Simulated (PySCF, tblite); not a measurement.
**C4H13ClO2Si2: geometry, infrared bands and NMR shifts**

What infrared bands and NMR shifts should C4H13ClO2Si2 (`CC(C)O[Si@H](CCl)O[SiH3]`) show?

The runs use tblite 0.8.0 and PySCF 2.14.0, with density-fitted response routines of our own; the level of theory stands in each step. All values are computed, except where a source is named. Atoms count from 0, in the outputs and in this text.

## (1) The molecule as given

22 atoms, charge 0, multiplicity 1; geometry from: force field or distance geometry start.

Bonds of the start (Å): C0–C1 1.51, C1–C2 1.53, C1–O3 1.43, O3–Si4 1.66, Si4–C5 1.85, C5–Cl6 1.79, Si4–O7 1.66, O7–Si8 1.65, C0–H9 1.10, C0–H10 1.09, C0–H11 1.10, C1–H12 1.09, C2–H13 1.10, C2–H14 1.09, C2–H15 1.10, Si4–H16 1.49, C5–H17 1.09, C5–H18 1.10, Si8–H19 1.48, Si8–H20 1.49, Si8–H21 1.49.

## (2) Optimising the geometry with GFN2-xTB

What the job is given:

```
{"job": {"kind": "relax", "xc": "GFN2-xTB", "basis": "xTB"}, "charge": 0, "multiplicity": 1}
C     -2.416500    -0.412100    -1.375800
C     -1.562700     0.126000    -0.246400
C     -2.286900     0.003900     1.097200
O     -0.376700    -0.669300    -0.154500
Si     1.087900    -0.053000    -0.644500
C      2.381500    -1.368200    -0.821700
Cl     3.907300    -0.654000    -1.416500
O      1.516100     1.197300     0.364900
Si     2.102500     1.408100     1.891500
H     -2.660600    -1.471600    -1.226500
H     -1.900300    -0.331100    -2.332900
H     -3.367700     0.144600    -1.449400
H     -1.336600     1.182600    -0.406300
H     -3.222400     0.582400     1.080300
H     -2.534600    -1.028600     1.327600
H     -1.670800     0.378300     1.923900
H      0.839800     0.547300    -1.984500
H      2.081100    -2.144700    -1.531700
H      2.597600    -1.847300     0.144900
H      3.243200     0.492400     2.121900
H      2.537700     2.822400     2.062400
H      1.030600     1.113800     2.877800
```

Command:

```console
$ OMP_NUM_THREADS=1 python probes_run.py task.json out
```

This one command runs all jobs of the session in turn.

**Question.** This job is followed by: GFN2-xTB harmonic vibrations, gas phase; GIAO PBE0/pcSseg-1 NMR shielding, non-relativistic, gas phase. Predict these results of the whole session: strongest single infrared mode (GFN2-xTB); zero-point energy (GFN2-xTB); 13C shifts against TMS (PBE0/pcSseg-1); 1H shifts against TMS (PBE0/pcSseg-1, means over atoms taken as alike); 17O shifts against H2O (PBE0/pcSseg-1); 29Si shifts against TMS (PBE0/pcSseg-1); 35Cl shifts against HCl (PBE0/pcSseg-1).

**Answer**, as computed:

| quantity | value |
| --- | --- |
| strongest single infrared mode (GFN2-xTB) | 1099 cm⁻¹, 502 km/mol |
| zero-point energy (GFN2-xTB) | 101.6 kcal/mol |
| 13C shifts against TMS (PBE0/pcSseg-1) | 69.1, 32.1, 28.3, 27.3 ppm |
| 1H shifts against TMS (PBE0/pcSseg-1, means over atoms taken as alike) | 5.26, 4.82, 4.17, 2.85, 2.75, 1.34, 1.25 ppm |
| 17O shifts against H2O (PBE0/pcSseg-1) | 95.6, 37.1 ppm |
| 29Si shifts against TMS (PBE0/pcSseg-1) | -42.5, -44.3 ppm |
| 35Cl shifts against HCl (PBE0/pcSseg-1) | -25 ppm |

**Reading.** Relaxing lowered the energy by 0.364 eV in 110 steps; the close pair that moved most is O3–Si4, from 1.663 to 1.609 Å. The lowest mode is imaginary (29i cm⁻¹), so the xTB geometry is not a minimum. The strongest single mode, at 1099 cm⁻¹, moves mainly O7. Unscaled tight-binding wavenumbers are off by several per cent, some by more. Its intensities can rank the bands wrongly. The most deshielded carbon is C1 (sp3 CH bonded to O), at 69.1 ppm: deshielded by the electronegative neighbour. At PBE0/pcSseg-1: The largest span, 221 ppm, is at Cl6, where the paramagnetic term is -170 ppm.

Wall times with 22 atoms in the input: PBE0/pcSseg-1 NMR shielding in PySCF, 3.1 min, on one thread of Intel Xeon at 2.5 GHz. The times give a sense of scale. The hosts were shared with other jobs, which can slow a run.
